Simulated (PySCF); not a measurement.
# C5H10N2Si: runs on many settings, part 2 of 2

PySCF 2.14.0. Atoms count from 0. Earlier steps stand in the parts before.

### 5 Spin-spin couplings: BHandHLYP/IGLO-II

What the job is given:

```
{"job": {"kind": "j", "xc": "BHandHLYP", "basis": "IGLO-II", "scf": {"guess": "random", "max_cycle": 97}}, "charge": 0, "multiplicity": 1}
N      3.590698    -0.647716    -0.650527
C      2.656447    -0.251214    -0.123577
C      1.464273     0.247320     0.510942
C      0.827469     1.386671    -0.317715
C     -0.422647     0.732877    -0.911157
N     -0.831429    -0.194426     0.112829
Si    -2.414964    -0.817758     0.320818
C      0.367487    -0.848622     0.566616
H      1.727423     0.591098     1.514769
H      1.502744     1.765032    -1.083751
H      0.544779     2.208427     0.339186
H     -0.164206     0.210239    -1.844739
H     -1.217771     1.446785    -1.120803
H     -2.788520    -1.899739    -0.605195
H     -2.433785    -1.325888     1.691967
H     -3.293130     0.331711     0.112226
H      0.225933    -1.246633     1.571968
H      0.650442    -1.681846    -0.095516
```

Method: BHandHLYP/IGLO-II indirect spin-spin coupling, non-relativistic, gas phase.

Output:

```text
start from random orthonormal orbitals
final grid: 143672 points
cycle   1  E = -451.0316282651  dE = -5.689e+02  |g| = 3.060e+01  |ddm| = 5.293e+02
cycle   2  E = -291.9019786365  dE =  1.591e+02  |g| = 2.131e+01  |ddm| = 3.446e+01
cycle   3  E = -434.2513803226  dE = -1.423e+02  |g| = 2.279e+01  |ddm| = 3.883e+01
cycle   4  E = -527.9993512492  dE = -9.375e+01  |g| = 1.243e+01  |ddm| = 2.318e+01
cycle   5  E = -501.7025844289  dE =  2.630e+01  |g| = 1.243e+01  |ddm| = 3.544e+01
cycle   6  E = -594.3549527668  dE = -9.265e+01  |g| = 2.685e+00  |ddm| = 3.166e+01
cycle   7  E = -592.2696987942  dE =  2.085e+00  |g| = 2.880e+00  |ddm| = 3.805e+00
cycle   8  E = -595.3471020723  dE = -3.077e+00  |g| = 5.361e-01  |ddm| = 3.196e+00
cycle   9  E = -595.3888077383  dE = -4.171e-02  |g| = 2.998e-01  |ddm| = 5.826e-01
cycle  10  E = -595.4023332098  dE = -1.353e-02  |g| = 1.590e-01  |ddm| = 2.286e-01
cycle  11  E = -595.4073413610  dE = -5.008e-03  |g| = 6.261e-02  |ddm| = 9.637e-02
cycle  12  E = -595.4081267963  dE = -7.854e-04  |g| = 2.722e-02  |ddm| = 5.392e-02
cycle  13  E = -595.4083211707  dE = -1.944e-04  |g| = 6.856e-03  |ddm| = 2.876e-02
cycle  14  E = -595.4083324292  dE = -1.126e-05  |g| = 1.175e-03  |ddm| = 7.502e-03
cycle  15  E = -595.4083327806  dE = -3.514e-07  |g| = 3.399e-04  |ddm| = 1.402e-03
cycle  16  E = -595.4083328153  dE = -3.471e-08  |g| = 6.869e-05  |ddm| = 4.160e-04
cycle  17  E = -595.4083328176  dE = -2.383e-09  |g| = 2.690e-05  |ddm| = 1.174e-04
cycle  18  E = -595.4083328180  dE = -3.233e-10  |g| = 1.033e-05  |ddm| = 3.330e-05
converged SCF energy = -595.4083328180

Indirect spin-spin couplings (Hz)
  i      j    bonds     total        FC       PSO       DSO        SD
  0 N    1 C    1    -28.221   -19.940    -1.182    -0.006    -7.093
  0 N    2 C    2      2.949     2.605     0.379     0.060    -0.095
  0 N    3 C    3     -1.265    -1.204    -0.069     0.025    -0.017
  0 N    7 C    3     -1.442    -1.367    -0.076     0.021    -0.020
  0 N    8 H    3     -2.284    -2.101    -0.431     0.197     0.051
  0 N   10 H    4     -0.167    -0.166    -0.199     0.152     0.047
  1 C    2 C    1     78.948    80.531    -1.885     0.301         -
  1 C    3 C    2     -3.909    -3.810    -0.166     0.067         -
  1 C    4 C    3      0.835     0.811     0.014     0.010         -
  1 C    5 N    3     -1.381    -1.364    -0.021     0.006    -0.002
  1 C    6 Si   4     -0.163    -0.152    -0.043     0.032     0.000
  1 C    7 C    2     -3.401    -3.323    -0.158     0.080         -
  1 C    8 H    2    -12.660   -12.546    -0.183     0.069         -
  1 C    9 H    3      7.969     7.851    -0.252     0.370         -
  1 C   10 H    3      7.072     7.052     0.260    -0.240         -
  1 C   12 H    4     -0.528    -0.537     0.284    -0.275         -
  1 C   16 H    3      2.348     2.329     0.113    -0.093         -
  1 C   17 H    3      7.784     7.648    -0.308     0.443         -
  2 C    3 C    1     42.782    42.597    -0.089     0.274         -
  2 C    4 C    2     -0.469    -0.329    -0.206     0.065         -
  2 C    5 N    2     -3.491    -3.591     0.110    -0.034     0.024
  2 C    6 Si   3     -5.249    -5.195    -0.057     0.044    -0.040
  2 C    7 C    1     43.613    43.412    -0.092     0.293         -
  2 C    8 H    1    149.688   148.238     0.288     1.161         -
  2 C    9 H    2     -3.363    -3.391     0.043    -0.016         -
  2 C   10 H    2     -4.773    -4.747    -0.070     0.044         -
  2 C   11 H    3      2.248     2.273    -0.023    -0.002         -
  2 C   12 H    3      9.525     9.553     0.341    -0.369         -
  2 C   13 H    4      0.591     0.622     0.198    -0.229         -
  2 C   15 H    4      0.363     0.389     0.186    -0.213         -
  2 C   16 H    2     -3.823    -3.813    -0.036     0.026         -
  2 C   17 H    2     -2.619    -2.597    -0.093     0.071         -
  3 C    4 C    1     42.519    42.749    -0.486     0.256         -
  3 C    5 N    2     -2.692    -2.905     0.204    -0.030     0.040
  3 C    6 Si   3     -4.277    -4.212    -0.088     0.049    -0.025
  3 C    7 C    2     -0.896    -0.813    -0.128     0.045         -
  3 C    8 H    2     -6.558    -6.566     0.037    -0.029         -
  3 C    9 H    1    142.094   140.762     0.369     0.963         -
  3 C   10 H    1    142.925   141.540     0.415     0.970         -
  3 C   11 H    2     -2.161    -2.040    -0.104    -0.017         -
  3 C   12 H    2     -3.558    -3.509     0.031    -0.080         -
  3 C   13 H    4      0.572     0.606     0.234    -0.268         -
  3 C   16 H    3      5.228     5.253     0.314    -0.339         -
  3 C   17 H    3      0.598     0.617     0.186    -0.204         -
  4 C    5 N    1    -11.165   -10.863     0.365    -0.130    -0.537
  4 C    6 Si   2     -3.174    -3.428     0.192     0.020     0.041
  4 C    7 C    2      3.136     3.374    -0.278     0.041         -
  4 C    8 H    3      3.183     3.207     0.309    -0.333         -
  4 C    9 H    2     -2.591    -2.560     0.005    -0.036         -
  4 C   10 H    2     -5.920    -5.824    -0.082    -0.014         -
  4 C   11 H    1    143.195   141.995     0.087     1.112         -
  4 C   12 H    1    144.767   143.626     0.067     1.074         -
  4 C   13 H    3     -0.888    -0.848     0.103    -0.142         -
  4 C   14 H    3      5.357     5.467     0.304    -0.414         -
  4 C   15 H    3      1.222     1.220    -0.087     0.089         -
  4 C   16 H    3      8.224     8.266     0.445    -0.487         -
  4 C   17 H    3     -0.211    -0.158    -0.031    -0.022         -
  5 N    6 Si   1     22.107    24.441    -2.681     0.054     0.293
  5 N    7 C    1    -11.592   -11.358     0.428    -0.131    -0.530
  5 N    8 H    3     -0.344    -0.351    -0.040     0.042     0.004
  5 N    9 H    3     -5.038    -5.058    -0.137     0.147     0.009
  5 N   10 H    3     -0.079    -0.119     0.048    -0.023     0.016
  5 N   11 H    2      0.615     0.673    -0.083    -0.015     0.041
  5 N   12 H    2     -1.771    -1.655    -0.072    -0.029    -0.015
  5 N   13 H    2     -3.414    -3.443    -0.056     0.094    -0.009
  5 N   14 H    2     -5.904    -5.988     0.052     0.014     0.017
  5 N   15 H    2     -6.114    -6.202     0.057     0.014     0.017
  5 N   16 H    2     -1.910    -1.813    -0.058    -0.035    -0.004
  5 N   17 H    2      0.387     0.444    -0.077    -0.022     0.042
  6 Si   7 C    2     -4.014    -4.234     0.150     0.017     0.054
  6 Si   8 H    4      0.416     0.424    -0.163     0.169    -0.014
  6 Si   9 H    4     -0.615    -0.574    -0.262     0.250    -0.029
  6 Si  10 H    4      0.352     0.345    -0.119     0.134    -0.008
  6 Si  11 H    3      0.497     0.441    -0.059     0.126    -0.010
  6 Si  12 H    3     -1.948    -2.099     0.125    -0.020     0.047
  6 Si  13 H    1   -202.274  -202.888     0.942    -0.228    -0.101
  6 Si  14 H    1   -209.821  -210.359     0.885    -0.247    -0.100
  6 Si  15 H    1   -211.752  -212.295     0.893    -0.246    -0.104
  6 Si  16 H    3     -1.331    -1.478     0.117    -0.014     0.045
  6 Si  17 H    3      0.320     0.251    -0.017     0.085     0.001
  7 C    8 H    2     -6.049    -6.021    -0.055     0.027         -
  7 C    9 H    3      3.896     3.937     0.290    -0.330         -
  7 C   10 H    3      0.363     0.379     0.183    -0.199         -
  7 C   11 H    3      0.442     0.507    -0.108     0.043         -
  7 C   12 H    3      9.783     9.826     0.456    -0.498         -
  7 C   13 H    3     -0.993    -0.961     0.095    -0.127         -
  7 C   14 H    3      1.291     1.282    -0.097     0.106         -
  7 C   15 H    3      5.605     5.712     0.303    -0.411         -
  7 C   16 H    1    146.424   145.336    -0.010     1.098         -
  7 C   17 H    1    147.670   146.571    -0.047     1.146         -
  8 H    9 H    3      2.316     2.464     1.399    -1.546         -
  8 H   10 H    3     11.950    11.895    -0.759     0.815         -
  8 H   11 H    4     -0.608    -0.482     1.785    -1.911         -
  8 H   13 H    5     -0.202    -0.044     0.957    -1.114         -
  8 H   16 H    3      9.746     9.689    -0.693     0.750         -
  8 H   17 H    3      7.332     7.470     1.886    -2.024         -
  9 H   10 H    2    -15.020   -15.017     2.038    -2.041         -
  9 H   11 H    3      6.037     6.032    -0.449     0.454         -
  9 H   12 H    3      0.671     0.794     0.881    -1.004         -
  9 H   13 H    5      0.153     0.269     0.845    -0.961         -
  9 H   16 H    4     -0.583    -0.462     1.832    -1.953         -
  9 H   17 H    4     -0.526    -0.407     0.881    -1.000         -
 10 H   11 H    3     11.168    11.343     2.283    -2.458         -
 10 H   12 H    3      7.448     7.466    -0.362     0.344         -
 10 H   13 H    5     -0.168     0.022     0.976    -1.166         -
 10 H   16 H    4     -0.336    -0.221     0.839    -0.954         -
 10 H   17 H    4     -0.426    -0.296     1.826    -1.957         -
 11 H   12 H    2    -12.207   -12.210     1.777    -1.774         -
 11 H   13 H    4      0.840     0.873    -0.184     0.151         -
 11 H   14 H    4     -0.298    -0.001     1.347    -1.645         -
 11 H   16 H    4     -0.838    -0.686     1.756    -1.907         -
 11 H   17 H    4      0.312     0.272    -1.084     1.124         -
 12 H   14 H    4      0.231     0.578     1.117    -1.464         -
 12 H   16 H    4      0.555     0.681     1.846    -1.972         -
 12 H   17 H    4     -0.866    -0.720     1.688    -1.833         -
 13 H   14 H    2     13.883    14.492     1.382    -1.991         -
 13 H   15 H    2     14.189    14.804     1.404    -2.019         -
 13 H   16 H    4      0.245     0.449     0.531    -0.735         -
 13 H   17 H    4      1.016     1.020    -0.338     0.334         -
 14 H   15 H    2      4.611     5.317     1.614    -2.319         -
 15 H   16 H    4      0.221     0.556     1.070    -1.405         -
 15 H   17 H    4     -0.559    -0.248     1.325    -1.636         -
 16 H   17 H    2    -12.904   -12.931     1.624    -1.597         -
```

Run time: 2 min. Hardware: 1 thread of Arm Neoverse V2, shared host; peak memory 1.1 GiB.

Despite a poor start guess, the SCF converged in 18 cycles.

In short: J(Si6,H13) -207.9 Hz, J(C2,H8) 149.7 Hz, J(C7,H17) 147.7 Hz (means over like pairs).

### 6 NMR shieldings: KT2/6-31++G**

Same as in step 5 but for these lines:

```diff
@@ -1,2 +1,2 @@
-{"job": {"kind": "j", "xc": "BHandHLYP", "basis": "IGLO-II", "scf": {"guess": "random", "max_cycle": 97}}, "charge": 0, "multiplicity": 1}
+{"job": {"kind": "nmr", "xc": "KT2", "basis": "6-31++G**", "pop": false}, "charge": 0, "multiplicity": 1}
 N      3.590698    -0.647716    -0.650527
```

With the program's defaults for keys left out, this is: GIAO KT2/6-31++G** NMR shielding, non-relativistic, gas phase.

Output:

```text
coarse grid: 15384 points
cycle   1  E = -603.3803409876  dE =  8.902e-01  |g| = 5.578e-01  |ddm| = 5.497e+00
cycle   2  E = -603.0747694518  dE =  3.056e-01  |g| = 1.255e+00  |ddm| = 3.577e+00
cycle   3  E = -603.4467495259  dE = -3.720e-01  |g| = 2.602e-01  |ddm| = 2.564e+00
cycle   4  E = -603.4611207604  dE = -1.437e-02  |g| = 1.034e-01  |ddm| = 5.603e-01
cycle   5  E = -603.4635314478  dE = -2.411e-03  |g| = 2.875e-02  |ddm| = 2.799e-01
cycle   6  E = -603.4637107915  dE = -1.793e-04  |g| = 9.156e-03  |ddm| = 8.106e-02
cycle   7  E = -603.4637300756  dE = -1.928e-05  |g| = 1.905e-03  |ddm| = 2.702e-02
cycle   8  E = -603.4637310940  dE = -1.018e-06  |g| = 3.375e-04  |ddm| = 6.612e-03
final grid: 143672 points
cycle   9  E = -603.3116396267  dE = -1.484e-04  |g| = 1.031e-02  |ddm| = 2.570e-01
cycle  10  E = -603.3115723329  dE =  6.729e-05  |g| = 1.923e-02  |ddm| = 6.628e-02
cycle  11  E = -603.3116610042  dE = -8.867e-05  |g| = 5.418e-03  |ddm| = 4.805e-02
cycle  12  E = -603.3116675938  dE = -6.590e-06  |g| = 1.193e-03  |ddm| = 8.103e-03
cycle  13  E = -603.3116679116  dE = -3.178e-07  |g| = 2.936e-04  |ddm| = 2.763e-03
cycle  14  E = -603.3116679304  dE = -1.876e-08  |g| = 7.802e-05  |ddm| = 9.299e-04
cycle  15  E = -603.3116679318  dE = -1.386e-09  |g| = 1.864e-05  |ddm| = 2.706e-04
cycle  16  E = -603.3116679319  dE = -9.413e-11  |g| = 3.924e-06  |ddm| = 6.814e-05
converged SCF energy = -603.3116679319

GIAO shielding tensors (ppm)
atom      isotropic    diamagn.    paramagn.     s11        s22        s33       span
  0 N       32.308     321.698    -289.390   -102.631    -89.433    288.989    391.620
  1 C       91.147     273.668    -182.521    -13.335     -3.971    290.746    304.080
  2 C      169.739     240.090     -70.351    147.009    176.981    185.228     38.219
  3 C      160.234     246.114     -85.880    133.975    171.166    175.560     41.585
  4 C      145.017     248.059    -103.043    116.034    138.729    180.287     64.253
  5 N      224.264     320.997     -96.733    179.852    237.225    255.716     75.864
  6 Si     446.095     877.716    -431.621    408.468    410.340    519.476    111.008
  7 C      139.981     247.197    -107.216    109.539    136.171    174.232     64.693
  8 H       28.810      26.160       2.650     24.987     26.029     35.414     10.427
  9 H       29.637      30.484      -0.847     25.300     28.032     35.580     10.280
 10 H       29.745      29.871      -0.126     24.584     27.845     36.806     12.222
 11 H       28.525      30.572      -2.047     22.913     27.710     34.951     12.038
 12 H       28.392      30.502      -2.109     23.560     27.516     34.102     10.542
 13 H       26.689      27.952      -1.262     23.053     24.095     32.920      9.866
 14 H       26.942      27.850      -0.908     23.251     25.450     32.124      8.873
 15 H       26.966      27.526      -0.560     23.229     25.505     32.164      8.935
 16 H       27.965      31.244      -3.279     23.235     27.786     32.873      9.637
 17 H       28.441      31.361      -2.920     22.402     28.826     34.095     11.693
```

Wall time 47 s (1 thread of Arm Neoverse V2, shared host); peak memory 0.75 GiB.

This run: δ C1 105.8, C7 57.0, C4 51.9, C3 36.7, H13 4.94, H16 3.84 ppm (means over like atoms).

### 7 Side by side: NMR shifts

Shifts (ppm) of some atoms, chosen among heavy atoms and hydrogens apart, with basis size and wall time:

| run | C1 | C4 | H12 | H17 | N0 | N5 | Si6 | functions | time |
| --- | --- | --- | --- | --- | --- | --- | --- | --- | --- |
| BHandHLYP/IGLO-II | 127.4 | 50.9 | 3.14 | 3.01 | 293.4 | 37.9 | -57.3 | 249 | 27 s |
| B3LYP/pcSseg-0 | 134.2 | 55.6 | 2.85 | 2.79 | 301.7 | 23.2 | -97.3 | 96 | 9.6 s |
| KT2/6-31++G** | 105.8 | 51.9 | 3.42 | 3.37 | 239.4 | 47.4 | -47.9 | 208 | 47 s |

### 8 Run by run: spin-spin couplings

Couplings (Hz), each a mean over the pairs like the one named, with basis size and wall time:

```csv
run,Si6–H13,C2–H8,C7–H16,C7–H17,C4–H12,C3–H10,C4–H11,functions,time
BHandHLYP/6-311G** in chloroform,-201.6,149.9,146.3,145.5,143.9,143.7,142.0,212,97 s
BHandHLYP/IGLO-II,-207.9,149.7,146.4,147.7,144.8,142.9,143.2,249,2 min
```

### 9 What came out

This closing draws on all 2 parts.

| quantity | value |
| --- | --- |
| 13C shifts against TMS (BHandHLYP/IGLO-II) | 127.4, 56.5, 50.9, 37.1, 25.9 ppm |
| 1H shifts against TMS (BHandHLYP/IGLO-II, means over atoms taken as alike) | 4.80, 3.49, 3.14, 3.01, 2.92, 2.71, 2.02, 1.99 ppm |
| 15N shifts against NH3 (BHandHLYP/IGLO-II) | 293.4, 37.9 ppm |
| 29Si shifts against TMS (BHandHLYP/IGLO-II) | -57.3 ppm |
| largest coupling of the table (BHandHLYP/6-311G**) | 1J(Si,H) Si6–H13, -201.6 Hz |
| range of the shift of N0 | 239.4 to 301.7 ppm |
| range of J(Si6,H13), mean over like pairs | -207.9 to -201.6 Hz |

What this shows: Single values in the summary come from the first run of each kind that ended normally (BHandHLYP/IGLO-II; BHandHLYP/6-311G**), which need not be the best level. At BHandHLYP/IGLO-II: The largest span, 475 ppm, is at N0, where the paramagnetic term is -366 ppm. Of the pairs tabulated at BHandHLYP/6-311G**, Si6–H13 (mean over like pairs) couples most strongly (-201.6 Hz; Fermi contact -202.3 Hz). Couplings across rotatable bonds belong to this one conformer; where others are populated, the observed values are averages. In ppm, N0 moves most: its shift spreads over 62.3 ppm, from 239.4 (KT2/6-31++G**) to 301.7 (B3LYP/pcSseg-0). The coupling Si6–H13, as a mean over pairs of its kind, runs from -207.9 Hz (BHandHLYP/IGLO-II) to -201.6 Hz (BHandHLYP/6-311G** in chloroform). Couplings from bases without tight functions are rough.
